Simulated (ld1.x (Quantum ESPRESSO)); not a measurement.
**Protactinium: generating and testing a TM potential**

Do these settings give a usable potential? It is generated, then checked for transferability, scattering, ghosts and hardness.

Program: ld1.x (Quantum ESPRESSO) 7.5. Reference atom: LDA (PW92), scalar-relativistic, spherical and spin-unpolarised. All values are calculated.

### Step 1. Starting point

The settings as typed:

| Property | Result |
| --- | --- |
| element | protactinium (Pa, Z = 91) |
| type | norm-conserving Troullier–Martins (Kleinman–Bylander form) |
| frozen core | [Xe] 4f14 5d10 |
| valence charge | 13 |
| reference configuration | 5f2 6s2 6p6 6d1 7s2 7p0 |
| partial waves | 6s (bound): rc 2.50 bohr; 6p (bound): rc 1.90 bohr; 6d (bound): rc 3.80 bohr; 5f (bound): rc 2.00 bohr |
| occupied shells without a wave | 7s |
| local potential | all-electron potential smoothed inside 1.85 bohr (lloc = -2) |
| core correction | Bessel-smoothed model core inside 1.95 bohr |

An earlier all-electron run gives the scale for the radii.

All-electron outer shells of the reference configuration (LDA (PW92), scalar-relativistic, ld1.x):

```json
{"shell": "5p", "level (eV)": "-196.87", "outermost node (bohr)": "0.41", "outermost maximum (bohr)": "0.71"}
{"shell": "5d", "level (eV)": "-93.14", "outermost node (bohr)": "0.43", "outermost maximum (bohr)": "0.82"}
{"shell": "6s", "level (eV)": "-45.91", "outermost node (bohr)": "0.80", "outermost maximum (bohr)": "1.39"}
{"shell": "6p", "level (eV)": "-22.53", "outermost node (bohr)": "0.91", "outermost maximum (bohr)": "1.65"}
{"shell": "7s", "level (eV)": "-4.32", "outermost node (bohr)": "1.79", "outermost maximum (bohr)": "3.54"}
{"shell": "6d", "level (eV)": "-2.50", "outermost node (bohr)": "1.10", "outermost maximum (bohr)": "2.49"}
{"shell": "5f", "level (eV)": "-2.50", "outermost node (bohr)": "0.45", "outermost maximum (bohr)": "1.11"}
{"shell": "7p", "level (eV)": "-1.24", "outermost node (bohr)": "2.27", "outermost maximum (bohr)": "5.02"}
```

### Step 2. Generation

Pa.in

```
 &input
   title='Pa', zed=91., rel=1, dft='PW', iswitch=3,
   config='[Rn] 5f2 6d1 7s2 7p0',
   nld=4, rlderiv=4.10, eminld=-5.0, emaxld=5.0, deld=0.02
 /
 &inputp
   pseudotype=2, tm=.true., lloc=-2, rcloc=1.85,
   nlcc=.true., new_core_ps=.true., rcore=1.95,
   file_pseudopw='Pa.UPF', file_wfcaegen='ae.wfc', file_wfcncgen='nc.wfc', file_beta='beta', file_chi='chi'
 /
4
6S  1  0   2.00   0.00  2.50  2.50  0.0
6P  2  1   6.00   0.00  1.90  1.90  0.0
6D  3  2   1.00   0.00  3.80  3.80  0.0
5F  4  3   2.00   0.00  2.00  2.00  0.0
 &test
   configts(1)='5f2 6s2 6p6 6d1 7s2 7p0'
 /
```

Launch:

```
$ ld1.x < Pa.in > Pa.out
```

What the program wrote to Pa.out (without the banner and most projector matrices):

```text
     Program LD1 v.7.5
     --------------------------- All-electron run ----------------------------

     Pa
     scalar relativistic calculation

     atomic number is 91.00
     dft =PW   lsd =0 sic =0 latt =0  beta=0.20 tr2=1.0E-14
     Exchange-correlation= PW
                           (   1   4   0   0   0   0   0)
     mesh =1291 r(mesh) = 100.90107 a.u. xmin = -7.00 dx = 0.01250
     1 Ry =  13.60569312 eV, c = 137.03599908

     n l     nl                  e(Ry)          e(Ha)          e(eV)
     1 0     1S 1( 2.00)     -8303.1685     -4151.5842   -112970.3626
     2 0     2S 1( 2.00)     -1546.0596      -773.0298    -21035.2127
     2 1     2P 1( 6.00)     -1288.9211      -644.4606    -17536.6651
     3 0     3S 1( 2.00)      -388.8037      -194.4019     -5289.9444
     3 1     3P 1( 6.00)      -317.2675      -158.6338     -4316.6444
     4 0     4S 1( 2.00)       -98.2570       -49.1285     -1336.8552
     4 1     4P 1( 6.00)       -74.8871       -37.4436     -1018.8911
     3 2     3D 1(10.00)      -254.2637      -127.1318     -3459.4332
     5 0     5S 1( 2.00)       -21.6629       -10.8314      -294.7387
     5 1     5P 1( 6.00)       -14.4700        -7.2350      -196.8745
     4 2     4D 1(10.00)       -51.0643       -25.5321      -694.7648
     6 0     6S 1( 2.00)        -3.3742        -1.6871       -45.9082
     5 2     5D 1(10.00)        -6.8457        -3.4229       -93.1411
     4 3     4F 1(14.00)       -25.6636       -12.8318      -349.1715
     6 1     6P 1( 6.00)        -1.6557        -0.8279       -22.5276
     5 3     5F 1( 2.00)        -0.1836        -0.0918        -2.4984
     6 2     6D 1( 1.00)        -0.1839        -0.0919        -2.5017
     7 0     7S 1( 2.00)        -0.3175        -0.1587        -4.3193
     7 1     7P 1( 0.00)        -0.0909        -0.0455        -1.2372

     final scf error:  8.0E-15 reached in  34 iterations

     Etot =  -54384.510512 Ry,  -27192.255256 Ha, -739938.960666 eV

     Ekin =   63734.407729 Ry,   31867.203865 Ha,  867150.792939 eV
     Encl = -137511.746818 Ry,  -68755.873409 Ha,-1870942.628008 eV
     Eh   =   20291.104607 Ry,   10145.552303 Ha,  276074.542406 eV
     Exc  =    -898.276030 Ry,    -449.138015 Ha,  -12221.668003 eV

     normalization and overlap integrals

     s(1S/1S) =  1.000000  <r> =   0.0139  <r2> =    0.0003  r(max) =   0.0082
     s(2S/2S) =  1.000000  <r> =   0.0582  <r2> =    0.0040  r(max) =   0.0492
     s(2P/2P) =  1.000000  <r> =   0.0541  <r2> =    0.0036  r(max) =   0.0419
     s(3S/3S) =  1.000000  <r> =   0.1503  <r2> =    0.0259  r(max) =   0.1390
     s(3P/3P) =  1.000000  <r> =   0.1543  <r2> =    0.0276  r(max) =   0.1407
     s(4S/4S) =  1.000000  <r> =   0.3260  <r2> =    0.1199  r(max) =   0.3093
     s(4P/4P) =  1.000000  <r> =   0.3509  <r2> =    0.1398  r(max) =   0.3293
     s(3D/3D) =  1.000000  <r> =   0.1403  <r2> =    0.0230  r(max) =   0.1152
     s(5S/5S) =  1.000000  <r> =   0.6814  <r2> =    0.5189  r(max) =   0.6467
     s(5P/5P) =  1.000000  <r> =   0.7679  <r2> =    0.6618  r(max) =   0.7147
     s(4D/4D) =  1.000000  <r> =   0.3644  <r2> =    0.1528  r(max) =   0.3334
     s(6S/6S) =  1.000000  <r> =   1.5066  <r2> =    2.5359  r(max) =   1.3863
     s(5D/5D) =  1.000000  <r> =   0.9070  <r2> =    0.9346  r(max) =   0.8201
     s(4F/4F) =  1.000000  <r> =   0.3623  <r2> =    0.1539  r(max) =   0.2906
     s(6P/6P) =  1.000000  <r> =   1.8639  <r2> =    3.9140  r(max) =   1.6514
     s(5F/5F) =  1.000000  <r> =   1.6137  <r2> =    3.3665  r(max) =   1.1070
     s(6D/6D) =  1.000000  <r> =   3.3222  <r2> =   13.2040  r(max) =   2.4946
     s(7S/7S) =  1.000000  <r> =   4.1028  <r2> =   19.0137  r(max) =   3.5400
     s(7P/7P) =  1.000000  <r> =   6.0249  <r2> =   41.5125  r(max) =   5.0236

     ------------------------ End of All-electron run ------------------------

     --------------------- Generating NC pseudopotential ---------------------

      Generating local potential from pseudized AE potential:
      Matching radius rcloc =   1.8500
      Enforcing V''(0)=0 (lloc=-2)

      Local pseudo, rcloc= 1.848 Estimated cut-off energy=     9.32 Ry

      Computing core charge for nlcc:

       r > 1.97 : true rho core
      Core charge pseudized with two Bessel functions
      Integrated core pseudo-charge :   5.56

      Wfc   6S  rcut= 2.495  Using Troullier-Martins method

      Wfc   6P  rcut= 1.895  Using Troullier-Martins method

      Wfc   6D  rcut= 3.816  Using Troullier-Martins method

      Wfc   5F  rcut= 1.992  Using Troullier-Martins method

     ------------------- End of pseudopotential generation -------------------

     [... the all-electron block is printed once more ...]


     Computing logarithmic derivative in   4.08740

       Warning: n=1, l=0 expected 0 nodes, found 1
       Setting wfc to zero for this iteration
       (This warning will only be printed once per wavefunction)

       Warning: n=3, l=1 expected 1 nodes, found 0
       Setting wfc to zero for this iteration
       (This warning will only be printed once per wavefunction)

     Computing logarithmic derivative in   4.08740
     Computing the partial wave expansion
     R is outside the sphere for l=    0 j= 0.00
     R is outside the sphere for l=    1 j= 0.00
     R is outside the sphere for l=    2 j= 0.00
     R is outside the sphere for l=    3 j= 0.00

     ---------------------- Testing the pseudopotential ----------------------

     Pa
     scalar relativistic calculation

     atomic number is 91.00   valence charge is 13.00
     dft =PW   lsd =0 sic =0 latt =0  beta=0.20 tr2=1.0E-14
     mesh =1291 r(mesh) = 100.90107 xmin = -7.00 dx = 0.01250

     n l     nl             e AE (Ry)        e PS (Ry)    De AE-PS (Ry)
     4 3     5F   1( 2.00)       -0.18363       -0.18362       -0.00000
     1 0     6S   1( 2.00)       -3.37419       -3.37419       -0.00000
     2 1     6P   1( 6.00)       -1.65575       -1.65576        0.00001
     3 2     6D   1( 1.00)       -0.18387       -0.18387        0.00000
     2 0     7S   1( 2.00)       -0.31746       -0.37989        0.06242  !
     3 1     7P   1( 0.00)       -0.09093       -0.09093        0.00000

     eps = 6.4E-15  iter = 19

     Etot =  -54384.510512 Ry,  -27192.255256 Ha, -739938.960666 eV
     Etotps =   -93.387785 Ry,     -46.693892 Ha,   -1270.605544 eV

     Ekin =      33.102521 Ry,      16.551261 Ha,     450.382746 eV
     Encl =    -183.817429 Ry,     -91.908714 Ha,   -2500.963529 eV
     Ehrt =      73.397542 Ry,      36.698771 Ha,     998.624429 eV
     Ecxc =     -17.130663 Ry,      -8.565332 Ha,    -233.074546 eV
     (Ecc =      -4.275740 Ry,      -2.137870 Ha,     -58.174407 eV)
     Epseu=       1.060244 Ry,       0.530122 Ha,      14.425356 eV

     ---------------------- End of pseudopotential test ----------------------
```

Wall time 4.5 s (1 thread of Intel Xeon 6975P-C, shared host). This counts the later configuration tests of the new file too.

All-electron and pseudo partial waves u(r) = r·R(r), from the program's wave files:

```tsv
r (bohr)	5f AE	5f PS	6s AE	6s PS
0.190	-0.3633	0.0065	0.1685	0.1535
0.380	-0.1830	0.0858	-0.0756	0.3052
0.570	0.3116	0.3099	-0.5479	0.4531
0.760	0.6515	0.6098	-0.1192	0.5935
0.950	0.8034	0.8261	0.4717	0.7191
1.140	0.8339	0.8854	0.8486	0.8169
1.330	0.8004	0.8352	0.9843	0.8703
1.520	0.7378	0.7494	0.9574	0.8655
1.710	0.6652	0.6666	0.8469	0.8009
1.900	0.5924	0.5924	0.7067	0.6919
2.090	0.5240	0.5240	0.5674	0.5648
2.280	0.4620	0.4620	0.4434	0.4433
2.470	0.4070	0.4070	0.3399	0.3399
2.660	0.3587	0.3587	0.2568	0.2568
2.850	0.3165	0.3165	0.1919	0.1919
3.040	0.2798	0.2798	0.1422	0.1422
3.230	0.2479	0.2479	0.1047	0.1047
3.420	0.2201	0.2201	0.0767	0.0767
3.610	0.1959	0.1959	0.0559	0.0559
3.800	0.1746	0.1746	0.0406	0.0406
3.990	0.1560	0.1560	0.0295	0.0295
4.180	0.1396	0.1396	0.0213	0.0213
4.370	0.1252	0.1252	0.0153	0.0153
4.560	0.1124	0.1124	0.0110	0.0110
4.750	0.1010	0.1010	0.0079	0.0079
4.940	0.0909	0.0909	0.0057	0.0057
```

(Part 1 of 2 ends here.)
